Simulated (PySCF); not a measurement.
# C4H12GeSi: runs on many settings, part 2 of 2

PySCF 2.14.0. Atoms count from 0. The steps go on from the part before.

## Step 4: Spin-spin couplings: PBE0/6-311G**

What the job is given:

```
{"job": {"kind": "j", "xc": "PBE0", "basis": "6-311G**", "grid": 3}, "charge": 0, "multiplicity": 1}
C      2.888421     0.727489    -0.353882
C      1.607040     0.649797    -0.667246
C      0.934126    -0.568205    -1.186655
Ge    -0.155335    -1.414219     0.250383
C     -1.299700    -0.094972     1.169423
Si    -2.522874     0.785699     0.015725
H      3.326148     1.627719     0.043422
H      3.554824    -0.108738    -0.491997
H      0.960992     1.506982    -0.518469
H      0.268502    -0.308600    -2.011740
H      1.667793    -1.286266    -1.553183
H     -0.990998    -2.530401    -0.336237
H      0.765998    -2.073881     1.253705
H     -0.652268     0.639575     1.648438
H     -1.845440    -0.598805     1.966228
H     -1.795434     1.532725    -1.016114
H     -3.394966    -0.200746    -0.625818
H     -3.325589     1.721164     0.809083
```

Level: PBE0/6-311G** indirect spin-spin coupling, non-relativistic, gas phase.

Log:

```text
coarse grid: 64216 points
cycle   1  E = -2525.4326516424  dE = -1.657e+00  |g| = 1.609e+00  |ddm| = 3.146e+00
cycle   2  E = -2525.3814651738  dE =  5.119e-02  |g| = 1.232e+00  |ddm| = 9.536e-01
cycle   3  E = -2525.5178970351  dE = -1.364e-01  |g| = 3.899e-01  |ddm| = 7.289e-01
cycle   4  E = -2525.5342615663  dE = -1.636e-02  |g| = 3.079e-02  |ddm| = 1.932e-01
cycle   5  E = -2525.5344870646  dE = -2.255e-04  |g| = 1.016e-02  |ddm| = 3.268e-02
cycle   6  E = -2525.5345122557  dE = -2.519e-05  |g| = 3.033e-03  |ddm| = 9.369e-03
cycle   7  E = -2525.5345142808  dE = -2.025e-06  |g| = 9.239e-04  |ddm| = 2.619e-03
final grid: 213992 points
cycle   8  E = -2525.5344892658  dE =  1.268e-07  |g| = 1.517e-03  |ddm| = 4.791e-03
cycle   9  E = -2525.5344880724  dE =  1.193e-06  |g| = 2.628e-03  |ddm| = 2.812e-03
cycle  10  E = -2525.5344898621  dE = -1.790e-06  |g| = 1.312e-04  |ddm| = 1.790e-03
cycle  11  E = -2525.5344898666  dE = -4.481e-09  |g| = 1.266e-05  |ddm| = 1.162e-04
cycle  12  E = -2525.5344898666  dE = -3.547e-11  |g| = 4.207e-06  |ddm| = 1.723e-05
converged SCF energy = -2525.5344898666

Indirect spin-spin couplings (Hz)
  i      j    bonds     total        FC       PSO       DSO        SD
  0 C    1 C    1     77.062    85.882    -8.997     0.177         -
  0 C    2 C    2     -0.038     0.295    -0.328    -0.006         -
  0 C    6 H    1    144.390   143.147     0.603     0.640         -
  0 C    7 H    1    140.609   139.343     0.575     0.691         -
  0 C    8 H    2     -0.081     1.556    -1.196    -0.442         -
  0 C    9 H    3      7.399     7.516     0.257    -0.374         -
  0 C   10 H    3      6.387     6.673    -0.378     0.092         -
  0 C   11 H    4      0.527     0.844     0.206    -0.523         -
  1 C    2 C    1     39.137    40.476    -1.629     0.290         -
  1 C    4 C    3      0.626     0.619    -0.030     0.036         -
  1 C    6 H    2     -1.803    -0.078    -1.264    -0.460         -
  1 C    7 H    2     -2.888    -1.068    -1.397    -0.422         -
  1 C    8 H    1    137.525   136.257     0.223     1.045         -
  1 C    9 H    2     -7.407    -7.387    -0.078     0.058         -
  1 C   10 H    2     -5.436    -5.191    -0.259     0.014         -
  1 C   11 H    3      3.603     4.092     0.223    -0.712         -
  1 C   12 H    3     -0.080    -0.008     0.031    -0.104         -
  1 C   13 H    4      0.208     0.027    -0.172     0.353         -
  1 C   14 H    4     -0.167    -0.076     0.175    -0.266         -
  1 C   15 H    5      0.420     0.299    -0.170     0.291         -
  2 C    4 C    2      1.568     1.611     0.016    -0.059         -
  2 C    5 Si   3     -0.364    -0.398     0.030    -0.004     0.009
  2 C    6 H    3     11.978    12.059     0.300    -0.381         -
  2 C    7 H    3      7.916     7.943    -0.168     0.140         -
  2 C    8 H    2      4.714     4.749    -0.044     0.009         -
  2 C    9 H    1    122.057   119.605     1.189     1.263         -
  2 C   10 H    1    123.252   120.932     1.064     1.255         -
  2 C   11 H    2      5.419     5.878     0.051    -0.509         -
  2 C   12 H    2      4.574     5.024     0.059    -0.509         -
  2 C   13 H    3     -0.187    -0.131     0.006    -0.062         -
  2 C   14 H    3      3.641     4.011     0.224    -0.594         -
  2 C   15 H    4      0.298     0.133    -0.126     0.291         -
  2 C   17 H    4     -0.256    -0.123     0.108    -0.241         -
  4 C    5 Si   1    -36.958   -37.355     1.830    -0.122    -1.311
  4 C    8 H    4      0.262     0.080    -0.153     0.335         -
  4 C    9 H    3     -0.262    -0.192     0.044    -0.114         -
  4 C   10 H    3      3.533     3.886     0.233    -0.585         -
  4 C   11 H    2      6.196     6.656     0.097    -0.558         -
  4 C   12 H    2      3.993     4.436     0.085    -0.527         -
  4 C   13 H    1    118.764   115.986     1.508     1.269         -
  4 C   14 H    1    120.566   117.806     1.521     1.239         -
  4 C   15 H    2      3.935     3.968     0.005    -0.038         -
  4 C   16 H    2      4.057     4.096     0.008    -0.047         -
  4 C   17 H    2      2.984     3.038     0.005    -0.058         -
  5 Si   8 H    5     -0.153    -0.160     0.141    -0.181     0.047
  5 Si  10 H    4      0.235     0.132    -0.132     0.219     0.017
  5 Si  11 H    3     -0.942    -1.023    -0.003     0.048     0.035
  5 Si  12 H    3     -9.389    -9.678    -0.180     0.493    -0.024
  5 Si  13 H    2      6.799     6.737     0.190     0.021    -0.150
  5 Si  14 H    2      6.887     6.809     0.191     0.035    -0.148
  5 Si  15 H    1   -168.033  -168.332     0.520    -0.259     0.038
  5 Si  16 H    1   -173.110  -173.440     0.551    -0.242     0.021
  5 Si  17 H    1   -172.456  -172.814     0.549    -0.207     0.016
  6 H    7 H    2     -1.948    -1.838     3.253    -3.363         -
  6 H    8 H    3      9.526     9.748     0.170    -0.392         -
  6 H    9 H    4     -1.764    -1.613     1.345    -1.495         -
  6 H   10 H    4     -0.714    -0.519     1.279    -1.474         -
  6 H   11 H    5     -1.418    -0.454     0.880    -1.843         -
  6 H   13 H    6      0.187     0.007    -0.176     0.357         -
  6 H   14 H    6     -0.187     0.026     0.549    -0.761         -
  6 H   16 H    7     -0.294    -0.002     0.464    -0.756         -
  7 H    8 H    3     14.070    14.853     2.268    -3.050         -
  7 H    9 H    4     -2.332    -2.250     1.101    -1.183         -
  7 H   10 H    4     -0.212    -0.749    -1.277     1.813         -
  7 H   11 H    5     -1.609    -0.685     0.558    -1.483         -
  7 H   12 H    5      0.431     0.032    -0.304     0.703         -
  7 H   14 H    6     -0.339     0.050     0.622    -1.011         -
  7 H   16 H    7     -0.311     0.011     0.476    -0.798         -
  7 H   17 H    7     -0.245     0.030     0.488    -0.764         -
  8 H    9 H    3      5.704     5.212     0.078     0.413         -
  8 H   10 H    3      9.965    10.162     2.222    -2.419         -
  8 H   11 H    4     -1.386     0.198     0.924    -2.508         -
  8 H   12 H    4     -0.904    -0.114     0.671    -1.461         -
  8 H   13 H    5      0.853     0.092    -1.424     2.185         -
  8 H   15 H    6      0.793    -0.072    -1.512     2.377         -
  8 H   16 H    6     -0.308     0.012     0.149    -0.469         -
  9 H   10 H    2    -11.327   -12.126     2.102    -1.303         -
  9 H   11 H    3      0.499     0.751     0.020    -0.271         -
  9 H   12 H    3      4.321     6.587     1.530    -3.796         -
  9 H   13 H    4     -0.230     0.047     0.452    -0.729         -
  9 H   14 H    4     -1.198    -0.395     0.948    -1.751         -
  9 H   15 H    5      0.935     0.084    -1.218     2.069         -
  9 H   16 H    5      0.162    -0.001    -0.391     0.555         -
  9 H   17 H    5     -0.426     0.032     0.332    -0.790         -
 10 H   11 H    3     -1.059    -0.483     0.270    -0.846         -
 10 H   12 H    3      0.893     1.126     0.020    -0.253         -
 10 H   13 H    4     -1.004    -0.340     0.896    -1.560         -
 10 H   14 H    4     -0.994     0.142     1.130    -2.266         -
 10 H   16 H    5     -0.388    -0.020     0.516    -0.884         -
 10 H   17 H    5     -0.672    -0.125     0.737    -1.284         -
 11 H   12 H    2      4.865     7.605     1.002    -3.742         -
 11 H   13 H    3      5.791     8.170     1.556    -3.935         -
 11 H   14 H    3     -0.304     0.158     0.228    -0.690         -
 11 H   15 H    4     -0.540    -0.025     0.289    -0.804         -
 11 H   16 H    4      0.660    -0.121    -0.542     1.323         -
 11 H   17 H    4     -1.028    -0.350     0.577    -1.255         -
 12 H   13 H    3      0.769     1.151     0.121    -0.503         -
 12 H   14 H    3      0.384     0.734     0.148    -0.498         -
 12 H   15 H    4     -1.795    -0.317     0.788    -2.267         -
 12 H   16 H    4     -1.630    -0.150     0.734    -2.214         -
 12 H   17 H    4      2.554     3.498     0.694    -1.638         -
 13 H   14 H    2    -13.056   -14.172     2.208    -1.091         -
 13 H   15 H    3      0.929     0.823     0.083     0.023         -
 13 H   16 H    3      8.988     9.779     1.335    -2.127         -
 13 H   17 H    3      1.326     1.241     0.119    -0.035         -
 14 H   15 H    3      9.081     9.874     1.332    -2.126         -
 14 H   16 H    3      0.646     0.580     0.203    -0.136         -
 14 H   17 H    3      1.661     1.566     0.128    -0.032         -
 15 H   16 H    2      1.149     2.115     0.810    -1.776         -
 15 H   17 H    2      1.398     2.430     0.848    -1.880         -
 16 H   17 H    2      1.686     2.769     0.923    -2.007         -
```

It took 65 s on 1 thread of Arm Neoverse V1, shared host; peak memory 1.1 GiB.

The basis is not made for couplings: without tight functions at the nuclei these values are rough.

Key values: J(Si5,H15) -171.2 Hz, J(C0,H6) 144.4 Hz, J(C0,H7) 140.6 Hz (means over like pairs).

## Step 5: TDDFT and polarisability: PBE0/6-311+G(2d,p)

The job, as its differences from that of step 4:

```diff
@@ -1,2 +1,2 @@
-{"job": {"kind": "j", "xc": "PBE0", "basis": "6-311G**", "grid": 3}, "charge": 0, "multiplicity": 1}
+{"job": {"kind": "uv", "xc": "PBE0", "basis": "6-311+G(2d,p)", "nstates": 6, "ntriplets": 2, "tda": false, "scf": {"diis": false, "max_cycle": 70}}, "charge": 0, "multiplicity": 1}
 C      2.888421     0.727489    -0.353882
```

Method: PBE0/6-311+G(2d,p).

Log:

```text
KeyError: 'Element ge (Z=32) not found in basis 6-311+G(2d,p) version 0'
```

It took 0.01 s on 1 thread of Arm Neoverse V1, shared host.

**What went wrong.** The basis 6-311+G(2d,p) has no functions for an element of the molecule, so the input was refused before any integral. Cure: choose a basis that covers all elements.

## Step 6: NMR shieldings: PBE0/STO-3G

The job, as its differences from that of step 5:

```diff
@@ -1,2 +1,2 @@
-{"job": {"kind": "uv", "xc": "PBE0", "basis": "6-311+G(2d,p)", "nstates": 6, "ntriplets": 2, "tda": false, "scf": {"diis": false, "max_cycle": 70}}, "charge": 0, "multiplicity": 1}
+{"job": {"kind": "nmr", "xc": "PBE0", "basis": "STO-3G", "pop": false}, "charge": 0, "multiplicity": 1}
 C      2.888421     0.727489    -0.353882
```

With the program's defaults for keys left out, this is: GIAO PBE0/STO-3G NMR shielding, non-relativistic, gas phase.

Log:

```text
coarse grid: 64216 points
cycle   1  E = -2496.3219602242  dE = -2.201e+00  |g| = 5.512e-01  |ddm| = 4.940e+00
cycle   2  E = -2496.3677414638  dE = -4.578e-02  |g| = 4.721e-01  |ddm| = 1.742e+00
cycle   3  E = -2496.4414534641  dE = -7.371e-02  |g| = 1.120e-01  |ddm| = 8.125e-01
cycle   4  E = -2496.4449036192  dE = -3.450e-03  |g| = 3.732e-02  |ddm| = 1.730e-01
cycle   5  E = -2496.4453153769  dE = -4.118e-04  |g| = 7.821e-03  |ddm| = 5.208e-02
cycle   6  E = -2496.4453350413  dE = -1.966e-05  |g| = 1.539e-03  |ddm| = 1.283e-02
cycle   7  E = -2496.4453357880  dE = -7.468e-07  |g| = 2.559e-04  |ddm| = 2.428e-03
final grid: 134264 points
cycle   8  E = -2496.4452303859  dE = -1.422e-08  |g| = 1.650e-04  |ddm| = 6.300e-04
cycle   9  E = -2496.4452303876  dE = -1.754e-09  |g| = 1.516e-04  |ddm| = 4.345e-04
cycle  10  E = -2496.4452303946  dE = -6.994e-09  |g| = 2.930e-05  |ddm| = 2.201e-04
cycle  11  E = -2496.4452303949  dE = -2.537e-10  |g| = 5.805e-06  |ddm| = 3.930e-05
converged SCF energy = -2496.4452303949

GIAO shielding tensors (ppm)
atom      isotropic    diamagn.    paramagn.     s11        s22        s33       span
  0 C      135.541     253.100    -117.559     46.908    147.185    212.532    165.624
  1 C      123.501     255.258    -131.757     31.930    124.978    213.596    181.666
  2 C      222.790     246.318     -23.528    212.097    215.170    241.103     29.005
  3 Ge    2120.386    2732.459    -612.073   2057.362   2114.226   2189.568    132.206
  4 C      256.146     246.353       9.793    243.294    252.449    272.696     29.402
  5 Si     586.158     869.767    -283.609    560.940    565.467    632.068     71.128
  6 H       27.986      31.129      -3.143     24.765     26.310     32.882      8.117
  7 H       28.132      31.750      -3.619     24.479     26.204     33.712      9.233
  8 H       27.644      35.570      -7.926     24.502     26.665     31.766      7.264
  9 H       31.870      33.077      -1.208     26.202     29.437     39.970     13.768
 10 H       31.648      32.084      -0.436     25.805     28.406     40.732     14.927
 11 H       31.188      33.291      -2.103     24.819     26.081     42.664     17.845
 12 H       31.190      33.689      -2.498     24.521     26.148     42.902     18.380
 13 H       33.642      33.925      -0.282     26.660     30.548     43.719     17.060
 14 H       33.690      30.871       2.818     25.845     29.749     45.476     19.630
 15 H       31.376      33.986      -2.611     26.512     30.988     36.626     10.114
 16 H       31.435      31.598      -0.163     26.971     29.416     37.918     10.947
 17 H       31.265      30.459       0.806     27.049     27.959     38.787     11.737
```

It took 6 s on 1 thread of Arm Neoverse V1, shared host.

In short: δ C1 112.7, C0 100.6, C2 13.4, C4 -20.0, H8 5.37, H6 5.03 ppm.

## Step 7: Run by run: spin-spin couplings

Couplings (Hz), each a mean over the pairs like the one named, with basis size and wall time:

| run | Si5–H15 | C0–H6 | C0–H7 | C1–H8 | C2–H9 | C4–H13 | C0–C1 | functions | time |
| --- | --- | --- | --- | --- | --- | --- | --- | --- | --- |
| PBE0/pcSseg-1 | -192.6 | 162.3 | 159.2 | 155.4 | 146.2 | 140.3 | 96.8 | 193 | 53 s |
| PBE0/6-311G** | -171.2 | 144.4 | 140.6 | 137.5 | 122.7 | 119.7 | 77.1 | 214 | 65 s |

## Step 8: Comparing the runs: NMR shifts

Shifts (ppm) of some atoms, chosen among heavy atoms and hydrogens apart, means over like atoms, with basis size and wall time:

| run | C1 | C0 | C2 | C4 | H11 | H15 | Si5 | functions | time |
| --- | --- | --- | --- | --- | --- | --- | --- | --- | --- |
| HSE06/pcSseg-1 in acetone | 147.0 | 118.9 | 23.5 | -13.4 | 4.04 | 4.00 | -73.2 | 193 | 39 s |
| PBE0/STO-3G | 112.7 | 100.6 | 13.4 | -20.0 | 1.83 | 1.66 | -77.5 | 59 | 6 s |

## Step 9: Outcome

This closing draws on all 2 parts.

```
                                                                        quantity                                               value
                                   largest coupling of the table (PBE0/pcSseg-1)  1J(Si,H) Si5–H15, -192.6 Hz (mean over like pairs)
                                13C shifts against TMS (HSE06/pcSseg-1, acetone)                       147.0, 118.9, 23.5, -13.4 ppm
1H shifts against TMS (HSE06/pcSseg-1, acetone, means over atoms taken as alike)        6.44, 5.37, 5.20, 4.04, 4.00, 2.14, 0.19 ppm
                               29Si shifts against TMS (HSE06/pcSseg-1, acetone)                                           -73.2 ppm
                                      shieldings of Ge (HSE06/pcSseg-1, acetone)                                      Ge3 1448.8 ppm
                                       range of J(Si5,H15), mean over like pairs                                 -192.6 to -171.2 Hz
                                                        range of the shift of C1                                  112.7 to 147.0 ppm
                                                   property runs in this session     5, of which 1 failed and 1 gave unsound results
```

In words: Single values in the summary come from the first sound run of each kind (PBE0/pcSseg-1; HSE06/pcSseg-1), which need not be the best level. Of the pairs tabulated at PBE0/pcSseg-1, Si5–H15 (mean over like pairs) couples most strongly (-192.6 Hz; Fermi contact -192.7 Hz). Couplings across rotatable bonds belong to this one conformer; where others are populated, the observed values are averages, and the simulated multiplets take (2 J gauche + J anti)/3 across rotating chain bonds. H8 (hydrogen on an alkene CH) lies farthest downfield among hydrogen, at 6.44 ppm; olefinic region. At HSE06/pcSseg-1: The widest tensor belongs to C1: span 251 ppm, with a paramagnetic part of -217 ppm. The coupling Si5–H15, as a mean over pairs of its kind, runs from -192.6 Hz (PBE0/pcSseg-1) to -171.2 Hz (PBE0/6-311G**). Among the atoms with a shift in every run: In ppm, C1 moves most: its shift spreads over 34.4 ppm, from 112.7 (PBE0/STO-3G) to 147.0 (HSE06/pcSseg-1 in acetone). A minimal basis is unusable for shieldings, so that end is no result. Each shift counts from a reference computed in the same medium, and that reference moves with the solvent too, so shifts and shieldings show the solvent's effect differently. Spin-orbit coupling is left out, which matters for shieldings and couplings at and beside the heavy atoms. Couplings from bases without tight functions are rough.
